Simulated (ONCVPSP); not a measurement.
**Pseudopotential generation for lutetium: ONCV, PBE**

Task: generate the file, and judge it by its errors in other configurations, its logarithmic derivatives, its ghosts and its cutoff.

Method: ONCVPSP 4.0.1, PBE, scalar-relativistic.

## 1. The design

The settings as typed:

- element: lutetium (Lu, Z = 71)
- type: optimised norm-conserving Vanderbilt (ONCV)
- frozen core: [Kr] 4d10
- valence charge: 25
- reference configuration: 4f14 5s2 5p6 5d1 6s1.75 6p0.25
- partial waves: 5s+6s: rc 1.70 bohr, ncon 4, nbas 7, qcut 7.6 1/bohr, 2 projectors; 5p+6p: rc 2.75 bohr, ncon 3, nbas 7, qcut 5.6 1/bohr, 2 projectors; 5d: rc 2.40 bohr, ncon 4, nbas 7, qcut 3.5 1/bohr, 1 projector; 4f: rc 0.70 bohr, ncon 5, nbas 9, qcut 23.7 1/bohr, 2 projectors, debl 2.2 Ha
- local potential: polynomial inside 0.60 bohr (lpopt 5, dvloc0 0 Ha)
- core correction: Teter function, fcfact 4.5, rcfact 1.1

The nodes and maxima of the atom's own shells, from an earlier all-electron run, set the scale for the radii.

All-electron outer shells of the reference configuration (PBE, scalar-relativistic, ld1.x):

```
shell  level (eV)  outermost node (bohr)  outermost maximum (bohr)
   4p     -358.55                   0.25                      0.47
   4d     -192.29                   0.23                      0.48
   5s      -61.44                   0.57                      1.04
   5p      -32.04                   0.61                      1.19
   4f      -10.00                      –                      0.47
   6s       -4.88                   1.41                      3.04
   5d       -2.03                   0.68                      1.84
   6p       -1.52                   1.73                      4.26
```

## 2. Generating the potential

The input, Lu.dat:

```
# ATOM AND REFERENCE CONFIGURATION
# atsym  z   nc   nv     iexc    psfile
  Lu 71.00    9    6        4      upf
#
#   n    l    f
    1    0    2.00
    2    0    2.00
    2    1    6.00
    3    0    2.00
    3    1    6.00
    3    2   10.00
    4    0    2.00
    4    1    6.00
    4    2   10.00
    4    3   14.00
    5    0    2.00
    5    1    6.00
    5    2    1.00
    6    0    1.75
    6    1    0.25
#
# PSEUDOPOTENTIAL AND OPTIMIZATION
# lmax
    3
#
#   l,   rc,      ep,       ncon, nbas, qcut
    0    1.70    0.00    4    7    7.60
    1    2.75    0.00    3    7    5.60
    2    2.40    0.00    4    7    3.50
    3    0.70    0.00    5    9   23.70
#
# LOCAL POTENTIAL
# lloc, lpopt,  rc(5),   dvloc0
    4    5    0.60    0.00
#
# VANDERBILT-KLEINMAN-BYLANDER PROJECTORs
# l, nproj, debl
    0    2    2.60
    1    2    1.00
    2    1    2.40
    3    2    2.20
#
# MODEL CORE CHARGE
# icmod, fcfact, rcfact
    3    4.50    1.10
#
# LOG DERIVATIVE ANALYSIS
# epsh1, epsh2, depsh
   -4.00    5.00    0.02
#
# OUTPUT GRID
# rlmax, drl
    6.00    0.01
#
# TEST CONFIGURATIONS
# ncnf
    4
# nvcnf
#   n    l    f
    6
    4    3   14.00
    5    0    2.00
    5    1    6.00
    5    2    1.00
    6    0    2.00
    6    1    0.00
#
    6
    4    3   14.00
    5    0    2.00
    5    1    6.00
    5    2    1.00
    6    0    1.00
    6    1    0.00
#
    6
    4    3   14.00
    5    0    2.00
    5    1    6.00
    5    2    1.00
    6    0    0.00
    6    1    0.00
#
    6
    4    3   14.00
    5    0    2.00
    5    1    6.00
    5    2    0.00
    6    0    2.00
    6    1    1.00
#
```

Run with:

```console
$ oncvpsp.x < Lu.dat > Lu.out
```

What the program wrote to Lu.out (without the consistency checks and plot data):

```text
ONCVPSP  (Optimized Norm-Conservinng Vanderbilt PSeudopotential)
scalar-relativistic version 4.0.1

#   n    l    f        energy (Ha)
    1    0    2.00    -2.3242821E+03
    2    0    2.00    -3.9565594E+02
    2    1    6.00    -3.4804107E+02
    3    0    2.00    -8.9675473E+01
    3    1    6.00    -7.5389453E+01
    3    2   10.00    -5.8251464E+01
    4    0    2.00    -1.7863138E+01
    4    1    6.00    -1.3176540E+01
    4    2   10.00    -7.0664660E+00
    4    3   14.00    -3.6739157E-01
    5    0    2.00    -2.2577445E+00
    5    1    6.00    -1.1773368E+00
    5    2    1.00    -7.4751767E-02
    6    0    1.75    -1.7951175E-01
    6    1    0.25    -5.5751024E-02

Reference configufation results
  iterations    42
  all-electron total energy (Ha)   -1.45633136D+04

Begin loop to  construct optimized pseudo wave functions
and semi-local pseudopoentials for all angular momenta

Calculating optimized projector #   1

 for l=   0

    Fraction of norm inside rc  0.902936
    Optimizing pswf for qcut=   7.61 a_B^-1,  ecut=  28.95 Ha
    Residual kinetic energy error=  1.24D-06 Ha

    Energy error per electron        Cutoff
         Ha          eV             Ha
         0.01000     0.27211       15.85
         0.00100     0.02721       20.22
         0.00010     0.00272       23.67
         0.00001     0.00027       26.43

Calculating optimized projector #   2

 for l=   0

    Fraction of norm inside rc  0.041040
    Optimizing pswf for qcut=   7.61 a_B^-1,  ecut=  28.95 Ha
    Residual kinetic energy error=  7.74D-07 Ha

    Energy error per electron        Cutoff
         Ha          eV             Ha
         0.01000     0.27211       11.79
         0.00100     0.02721       17.85
         0.00010     0.00272       22.20
         0.00001     0.00027       25.72

Calculating optimized projector #   1

 for l=   1

    Fraction of norm inside rc  0.984540
    Optimizing pswf for qcut=   5.60 a_B^-1,  ecut=  15.66 Ha
    Residual kinetic energy error=  1.49D-08 Ha

    Energy error per electron        Cutoff
         Ha          eV             Ha
         0.01000     0.27211        7.09
         0.00100     0.02721        9.20
         0.00010     0.00272       10.98
         0.00001     0.00027       12.57

Calculating optimized projector #   2

 for l=   1

    Fraction of norm inside rc  0.065468
    Optimizing pswf for qcut=   5.60 a_B^-1,  ecut=  15.66 Ha
    Residual kinetic energy error=  1.08D-09 Ha

    Energy error per electron        Cutoff
         Ha          eV             Ha
         0.01000     0.27211        4.54
         0.00100     0.02721        7.02
         0.00010     0.00272        9.16
         0.00001     0.00027       10.94

Calculating optimized projector #   1

 for l=   2

    Fraction of norm inside rc  0.463062
    Optimizing pswf for qcut=   3.50 a_B^-1,  ecut=   6.12 Ha
    Residual kinetic energy error=  1.22D-02 Ha

    Energy error per electron        Cutoff
         Ha          eV             Ha
         0.01000     0.27211        6.45
         0.00100     0.02721       22.70
         0.00010     0.00272       29.34
         0.00001     0.00027       36.35

   Wellstate for l =  3  n =  5
     eigenvalue =   1.8326
     asymptotic potential =   2.3326
     half-point radius =  2.4230

Calculating optimized projector #   1

 for l=   3

    Fraction of norm inside rc  0.588589
    Optimizing pswf for qcut=  23.69 a_B^-1,  ecut= 280.72 Ha
    Residual kinetic energy error=  1.77D-04 Ha

    Energy error per electron        Cutoff
         Ha          eV             Ha
         0.01000     0.27211      227.66
         0.00100     0.02721      257.73
         0.00010     0.00272      340.23
         0.00001     0.00027      688.92

Calculating optimized projector #   2

 for l=   3

    Fraction of norm inside rc  0.061318
    Optimizing pswf for qcut=  23.69 a_B^-1,  ecut= 280.72 Ha
    Residual kinetic energy error=  3.55D-05 Ha

    Energy error per electron        Cutoff
         Ha          eV             Ha
         0.01000     0.27211      199.83
         0.00100     0.02721      239.25
         0.00010     0.00272      269.00
         0.00001     0.00027      348.52

Construct Vanderbilt / Kleinmman-Bylander projectors

B matrix Hermiticity error, ll=   0
   1   2    2.1557E-04

  Orthonormal projector coefficients  2.7002E+01  2.8432E+00

B matrix Hermiticity error, ll=   1
   1   2    6.0205E-05

  Orthonormal projector coefficients  2.1327E+01  1.1156E+00

B matrix Hermiticity error, ll=   3
   1   2    7.0115E-04

  Orthonormal projector coefficients -4.0660E+01 -1.1742E+01

Model core correction analysis
  based on d2Exc/dn_idn_j

d2excae - all-electron derivatives

   -2.129340D-02   -1.184292D-02   -8.622522D-03   -2.370423D-03
   -1.005744D-03   -3.657360D-04
   -1.184274D-02   -2.694065D-02   -2.347429D-02   -7.127658D-03
   -1.523984D-03   -6.909030D-04
   -8.622374D-03   -2.347424D-02   -2.417171D-02   -1.087078D-02
   -2.867218D-03   -7.629103D-04
   -2.370358D-03   -7.127524D-03   -1.087070D-02   -1.777366D-02
   -1.787105D-02   -1.121629D-02
   -1.005636D-03   -1.523651D-03   -2.866429D-03   -1.786740D-02
   -2.659898D-02   -1.960477D-02
   -3.656799D-04   -6.908766D-04   -7.626422D-04   -1.120220D-02
   -1.959713D-02   -2.729650D-02

d2excps - pseudofunction derivatives with no core correction

   -4.115185D-02   -1.592649D-02   -1.147643D-02   -2.172822D-03
   -1.341187D-03   -5.235124D-04
   -1.592633D-02   -2.793098D-02   -2.376828D-02   -7.080999D-03
   -1.600046D-03   -7.047601D-04
   -1.147634D-02   -2.376833D-02   -2.356122D-02   -1.099168D-02
   -2.974604D-03   -7.476018D-04
   -2.172749D-03   -7.080850D-03   -1.099159D-02   -1.837351D-02
   -1.785293D-02   -1.118533D-02
   -1.341091D-03   -1.599729D-03   -2.973823D-03   -1.784934D-02
   -2.656866D-02   -1.959777D-02
   -5.234600D-04   -7.047386D-04   -7.473331D-04   -1.117125D-02
   -1.959011D-02   -2.729337D-02

rms 2nd derivative error    3.521013E-03

rmatch, rhocmatch    0.7188   34.4063

Teter function model core charge with specified parameters

d2excps - pseudofunction derivatives with core correction

   -3.287671D-02   -1.480701D-02   -1.080716D-02   -2.163951D-03
   -1.235586D-03   -4.839930D-04
   -1.480682D-02   -2.755972D-02   -2.356429D-02   -7.086880D-03
   -1.560320D-03   -6.918067D-04
   -1.080704D-02   -2.356431D-02   -2.345237D-02   -1.099755D-02
   -2.951430D-03   -7.403156D-04
   -2.163878D-03   -7.086726D-03   -1.099745D-02   -1.837515D-02
   -1.785258D-02   -1.118544D-02
   -1.235486D-03   -1.559999D-03   -2.950649D-03   -1.784898D-02
   -2.656472D-02   -1.959640D-02
   -4.839389D-04   -6.917836D-04   -7.400464D-04   -1.117135D-02
   -1.958875D-02   -2.729291D-02

rms 2nd derivative error    2.126845E-03

Pseudoatom total energy -274.689831

Diagnostic tests using Vanderbilt-Kleinman-Bylander pseudopotentials
  1 or more projectors used as specified by nproj input data

   l    rcore       rmatch      e in        delta e   norm test  slope test

   0   1.7010916   1.7527405  -2.2577445  -0.0000001   1.0001690   1.0001684
   0   1.7010916   1.7527405  -0.1795117   0.0000034   1.0000455   1.0000389

   1   2.7616214   2.8454702  -1.1773368   0.0000010   1.0001090   1.0001030
   1   2.7616214   2.8454702  -0.0557510   0.0000007   1.0000161   1.0000094

   2   2.4066370   2.4797077  -0.0747518   0.0000004   1.0000013   1.0000000

   3   0.7018213   0.7231301  -0.3673916   0.0002443   1.0004902   1.0002407
   3   0.7018213   0.7231301   1.8326084  -0.0001666   1.0009794   1.0009794

 Testing for bound ghosts
   n   l    E NL Schr. Eq   E Basis Diag.   E Cutoff

       0                      -36.678433     65.59  WARNING - GHOST(-)
   1   0       -2.257745       -2.257683     65.59
   2   0       -0.179508       -0.097140     65.59

       1                      -10.360182     29.55  WARNING - GHOST(-)
   2   1       -1.177336       -1.176785     29.55
   3   1       -0.055750       -0.034828     29.55

       2                       -2.530726     31.67  WARNING - GHOST(-)
   3   2       -0.074751       -0.069094     31.67

   4   3       -0.367147       -0.327061   1001.04

 Testing for highly-localized positive-energy ghosts
       l    <radius>/rc     E Basis Diag.   E Cutoff

       0        0.758351        8.000859     65.59  WARNING - GHOST(+)

Test configuration 0

   n   l     f        eae           eps        diff
   1   0  2.0000-2324.28208893
   2   0  2.0000 -395.65593748
   2   1  6.0000 -348.04107145
   3   0  2.0000  -89.67547286
   3   1  6.0000  -75.38945261
   3   2 10.0000  -58.25146384
   4   0  2.0000  -17.86313840
   4   1  6.0000  -13.17654009
   4   2 10.0000   -7.06646597
   4   3 14.0000   -0.36739157   -0.36714725    2.44D-04
   5   0  2.0000   -2.25774448   -2.25774461   -1.37D-07
   5   1  6.0000   -1.17733680   -1.17733577    1.03D-06
   5   2  1.0000   -0.07475177   -0.07475137    3.98D-07
   6   0  1.7500   -0.17951175   -0.17950836    3.38D-06
   6   1  0.2500   -0.05575102   -0.05575035    6.70D-07

    Total energies and differences
      AE_ref= -1.45633136D+04  AE_tst= -1.45633136D+04  dif=  0.00D+00
      PS_ref= -2.74689831D+02  PS_tst= -2.74689831D+02  dif= -3.98D-12
      PSP excitation error=  3.98D-12

Test configuration 1

   n   l     f        eae           eps        diff
   1   0  2.0000-2324.26820613
   2   0  2.0000 -395.64221708
   2   1  6.0000 -348.02734846
   3   0  2.0000  -89.66179606
   3   1  6.0000  -75.37577554
   3   2 10.0000  -58.23778677
   4   0  2.0000  -17.84942303
   4   1  6.0000  -13.16281919
   4   2 10.0000   -7.05274527
   4   3 14.0000   -0.35366993   -0.35334963    3.20D-04
   5   0  2.0000   -2.24388440   -2.24385329    3.11D-05
   5   1  6.0000   -1.16354316   -1.16352840    1.48D-05
   5   2  1.0000   -0.06429442   -0.06428110    1.33D-05
   6   0  2.0000   -0.17122821   -0.17122639    1.83D-06

    Total energies and differences
      AE_ref= -1.45633136D+04  AE_tst= -1.45633443D+04  dif= -3.07D-02
      PS_ref= -2.74689831D+02  PS_tst= -2.74720522D+02  dif= -3.07D-02
      PSP excitation error=  5.54D-06

Test configuration 2

   n   l     f        eae           eps        diff
   1   0  2.0000-2324.51635311
   2   0  2.0000 -395.88900639
   2   1  6.0000 -348.27421229
   3   0  2.0000  -89.90819034
   3   1  6.0000  -75.62217856
   3   2 10.0000  -58.48417305
   4   0  2.0000  -18.09594391
   4   1  6.0000  -13.40936529
   4   2 10.0000   -7.29926503
   4   3 14.0000   -0.60010037   -0.60073773   -6.37D-04
   5   0  2.0000   -2.49061525   -2.49105452   -4.39D-04
   5   1  6.0000   -1.41031480   -1.41062479   -3.10D-04
   5   2  1.0000   -0.28920603   -0.28930247   -9.64D-05
   6   0  1.0000   -0.37522948   -0.37524063   -1.12D-05

    Total energies and differences
      AE_ref= -1.45633136D+04  AE_tst= -1.45630736D+04  dif=  2.40D-01
      PS_ref= -2.74689831D+02  PS_tst= -2.74449745D+02  dif=  2.40D-01
      PSP excitation error= -6.23D-05

Test configuration 3

   n   l     f        eae           eps        diff
   1   0  2.0000-2324.81237825
   2   0  2.0000 -396.18303970
   2   1  6.0000 -348.56837581
   3   0  2.0000  -90.20111884
   3   1  6.0000  -75.91512588
   3   2 10.0000  -58.77716856
   4   0  2.0000  -18.38923957
   4   1  6.0000  -13.70277486
   4   2 10.0000   -7.59274822
   4   3 14.0000   -0.89339711   -0.89504504   -1.65D-03
   5   0  2.0000   -2.78461510   -2.78568493   -1.07D-03
   5   1  6.0000   -1.70270275   -1.70345597   -7.53D-04
   5   2  1.0000   -0.55354634   -0.55389370   -3.47D-04

    Total energies and differences
      AE_ref= -1.45633136D+04  AE_tst= -1.45625856D+04  dif=  7.28D-01
      PS_ref= -2.74689831D+02  PS_tst= -2.73961527D+02  dif=  7.28D-01
      PSP excitation error= -2.86D-04

Test configuration 4

   n   l     f        eae           eps        diff
   1   0  2.0000-2324.38017679
   2   0  2.0000 -395.75660479
   2   1  6.0000 -348.14168162
   3   0  2.0000  -89.77454346
   3   1  6.0000  -75.48853275
   3   2 10.0000  -58.35090613
   4   0  2.0000  -17.96290608
   4   1  6.0000  -13.27663703
   4   2 10.0000   -7.16716079
   4   3 14.0000   -0.46847338   -0.46361673    4.86D-03
   5   0  2.0000   -2.36124564   -2.35917811    2.07D-03
   5   1  6.0000   -1.27532471   -1.27372448    1.60D-03
   6   0  2.0000   -0.22037505   -0.22037471    3.37D-07
   6   1  1.0000   -0.07994636   -0.07992849    1.79D-05

    Total energies and differences
      AE_ref= -1.45633136D+04  AE_tst= -1.45633095D+04  dif=  4.16D-03
      PS_ref= -2.74689831D+02  PS_tst= -2.74685950D+02  dif=  3.88D-03
      PSP excitation error=  2.77D-04
```

It took 7.3 s on 1 thread of Intel Xeon Platinum 8488C, shared host.

Partial waves on a coarse radial grid (AE all-electron, PS pseudo):

| r (bohr) | 5p AE | 5p PS | 4f AE | 4f PS |
| --- | --- | --- | --- | --- |
| 0.138 | 0.3089 | 0.0321 | 0.2842 | 0.1057 |
| 0.275 | -0.1700 | 0.1231 | 0.8932 | 0.7886 |
| 0.413 | -0.4880 | 0.2607 | 1.1733 | 1.2645 |
| 0.550 | -0.1968 | 0.4219 | 1.1628 | 1.1748 |
| 0.688 | 0.2581 | 0.5861 | 1.0346 | 1.0341 |
| 0.825 | 0.6256 | 0.7298 | 0.8826 | 0.8821 |
| 0.963 | 0.8545 | 0.8391 | 0.7392 | 0.7388 |
| 1.100 | 0.9580 | 0.9032 | 0.6162 | 0.6159 |
| 1.238 | 0.9727 | 0.9216 | 0.5123 | 0.5121 |
| 1.375 | 0.9305 | 0.8985 | 0.4269 | 0.4268 |
| 1.513 | 0.8555 | 0.8427 | 0.3561 | 0.3559 |
| 1.650 | 0.7662 | 0.7660 | 0.2982 | 0.2981 |
| 1.788 | 0.6725 | 0.6779 | 0.2502 | 0.2501 |
| 1.925 | 0.5824 | 0.5886 | 0.2109 | 0.2108 |
| 2.062 | 0.4990 | 0.5036 | 0.1784 | 0.1783 |
| 2.200 | 0.4235 | 0.4261 | 0.1512 | 0.1512 |
| 2.338 | 0.3571 | 0.3582 | 0.1286 | 0.1286 |
| 2.475 | 0.3000 | 0.3003 | 0.1099 | 0.1098 |
| 2.613 | 0.2507 | 0.2507 | 0.0940 | 0.0940 |
| 2.750 | 0.2091 | 0.2091 | 0.0808 | 0.0808 |
| 2.888 | 0.1737 | 0.1737 | 0.0696 | 0.0696 |
| 3.025 | 0.1442 | 0.1442 | 0.0601 | 0.0601 |
| 3.162 | 0.1195 | 0.1195 | 0.0521 | 0.0521 |
| 3.300 | 0.0987 | 0.0987 | 0.0451 | 0.0451 |
| 3.438 | 0.0814 | 0.0814 | 0.0392 | 0.0392 |
| 3.575 | 0.0672 | 0.0672 | 0.0341 | 0.0341 |

Densities times 4π (e/bohr³); a dash where the program caps the true core:

| r (bohr) | pseudo valence | true core | model core |
| --- | --- | --- | --- |
| 0.138 | 9.008 | – | 140.6 |
| 0.413 | 135.1 | 266.1 | 63.77 |
| 0.688 | 38.57 | 44.73 | 11.34 |
| 0.963 | 15.26 | 3.913 | 0.4468 |
| 1.238 | 7.146 | 0.3285 | 0.001576 |
| 1.513 | 3.286 | 0.02904 | 0.0002224 |
| 1.788 | 1.454 | 0.002693 | 0.0001191 |
| 2.062 | 0.6633 | 0.0002627 | 9.778e-06 |
| 2.338 | 0.3399 | 2.603e-05 | 4.512e-07 |
| 2.613 | 0.2037 | 2.674e-06 | 0 |
| 2.888 | 0.1375 | 3e-07 | 0 |
| 3.162 | 0.09954 | 0 | 0 |
| 3.438 | 0.07408 | 0 | 0 |

## 3. Transferability, from the output's test configurations

Excitation and ionisation energies from 4f14 5s2 5p6 5d1 6s1.75 6p0.25, with the error of the potential.

```csv
valence configuration,charge,ΔE all-electron (eV),error AE − PS (meV)
4f14 5s2 5p6 5d1 6s2 6p0,0,-0.835,+0.2
4f14 5s2 5p6 5d1 6s1 6p0,+1,6.531,-1.7
4f14 5s2 5p6 5d1 6s0 6p0,+2,19.810,-7.8
4f14 5s2 5p6 5d0 6s2 6p1,0,0.113,+7.5
```

## 4. Scattering by logarithmic derivatives

Taken from the files of the generation run. The phase is arctan(r·R′/R) of the radial function R, unwrapped, with energies in Ha. A pole is an energy at which the radial function vanishes at the test radius. The pseudo phase is shifted by a multiple of π to meet the all-electron one at the reference energy. Levels narrower than the energy grid can be missing from the poles. The last column is the largest difference on the grid between −0.5 and +0.5 Ha.

| channel | radius (bohr) | reference (Ha) | poles AE | poles PS | window around the reference with phases within 0.05 rad (Ha) | largest difference near zero (rad) |
| --- | --- | --- | --- | --- | --- | --- |
| s | 1.72 | -0.18 | -1.60 | -1.60 | the whole range | 0.000 |
| p | 2.79 | -0.06 | -1.12, 1.85 | -1.12, 1.84 | below 3.2 | 0.000 |
| d | 2.44 | -0.07 | 0.56, 4.58 | -2.52, 0.58 | -2.5 to 1.3 | 0.006 |
| f | 0.71 | -0.37 | 4.98 | 4.98 | the whole range | 0.000 |

Phases (rad) along the scan:

| E (Ha) | d AE | d PS | f AE | f PS |
| --- | --- | --- | --- | --- |
| -3.98 | 1.397 | 4.539 | 0.186 | 0.186 |
| -3.50 | 1.383 | 4.524 | 0.003 | 0.003 |
| -3.02 | 1.364 | 4.505 | -0.195 | -0.195 |
| -2.54 | 1.340 | 4.311 | -0.395 | -0.395 |
| -2.06 | 1.304 | 1.307 | -0.582 | -0.582 |
| -1.58 | 1.246 | 1.248 | -0.748 | -0.748 |
| -1.10 | 1.131 | 1.134 | -0.888 | -0.888 |
| -0.62 | 0.772 | 0.777 | -1.005 | -1.005 |
| -0.14 | -0.810 | -0.809 | -1.102 | -1.102 |
| 0.34 | -1.463 | -1.459 | -1.182 | -1.182 |
| 0.82 | -1.666 | -1.654 | -1.250 | -1.250 |
| 1.30 | -1.858 | -1.815 | -1.307 | -1.307 |
| 1.78 | -2.363 | -2.120 | -1.356 | -1.356 |
| 2.26 | -3.909 | -3.235 | -1.399 | -1.399 |
| 2.74 | -4.407 | -4.206 | -1.437 | -1.437 |
| 3.22 | -4.555 | -4.454 | -1.470 | -1.470 |
| 3.70 | -4.629 | -4.557 | -1.501 | -1.501 |
| 4.18 | -4.679 | -4.616 | -1.529 | -1.529 |
| 4.66 | -4.719 | -4.655 | -1.554 | -1.554 |

## 5. Plane-wave cutoff and ghosts

Read off the output, the cutoffs (Ha) at which the residual kinetic energy of the hardest occupied pseudo-wave falls to 1 and 0.1 mHa per electron: 258 Ha and 340 Ha.

The program's own ghost test: GHOST(-) flagged for s at -998.1 eV, p at -281.9 eV, d at -68.9 eV; GHOST(+) flagged for s at 217.7 eV.

Cutoff (Ha) at which the first wave of each channel reaches a given error (Ha per electron):

| error | s | p | d | f |
| --- | --- | --- | --- | --- |
| 1.0e-02 | 15.9 | 7.1 | 6.5 | 227.7 |
| 3.2e-03 | 18.2 | 8.2 | 11.2 | 243.5 |
| 1.0e-03 | 20.2 | 9.2 | 22.7 | 257.7 |
| 3.2e-04 | 22.0 | 10.2 | 26.8 | 272.5 |
| 1.0e-04 | 23.7 | 11.0 | 29.3 | 340.2 |
| 3.2e-05 | 25.2 | 11.8 | 31.4 | 614.0 |
| 1.0e-05 | 26.4 | 12.6 | 36.4 | 688.9 |

## 6. Results

| quantity | value |
| --- | --- |
| cutoffs for 1 and 0.1 mHa per electron, occupied waves | 258 Ha and 340 Ha |
| bound ghosts | s at -998.07 eV, p at -281.91 eV, d at -68.86 eV |
| GHOST(+) flags | s at 218 eV |
| largest test error (AE − PS) | -7.8 meV, for 4f14 5s2 5p6 5d1 6s0 6p0 |
| largest phase difference near zero energy, channels read | 0.006 rad |
| rms error of d²Exc/dn², without and with the model core | 3.52 and 2.13 mHa |

In words: It has a bound ghost (s, p, d), a state that the atom doesn't have, and that rules the file out. The worst unpolarised test, 4f14 5s2 5p6 5d1 6s0 6p0, is off by 7.8 meV on 19.8 eV; by total energies transferability rates as good. Atomic tests can pass in spite of a ghost, since they solve only for the levels asked. By its cutoff, 258 Ha for the looser tolerance, it is very hard. At the looser tolerance the 4f wave is the slowest; 5d needs 23 Ha. Near zero energy the phases of the channels with partial waves agree within 0.006 rad. The program also flags highly localised states, GHOST(+) (s).
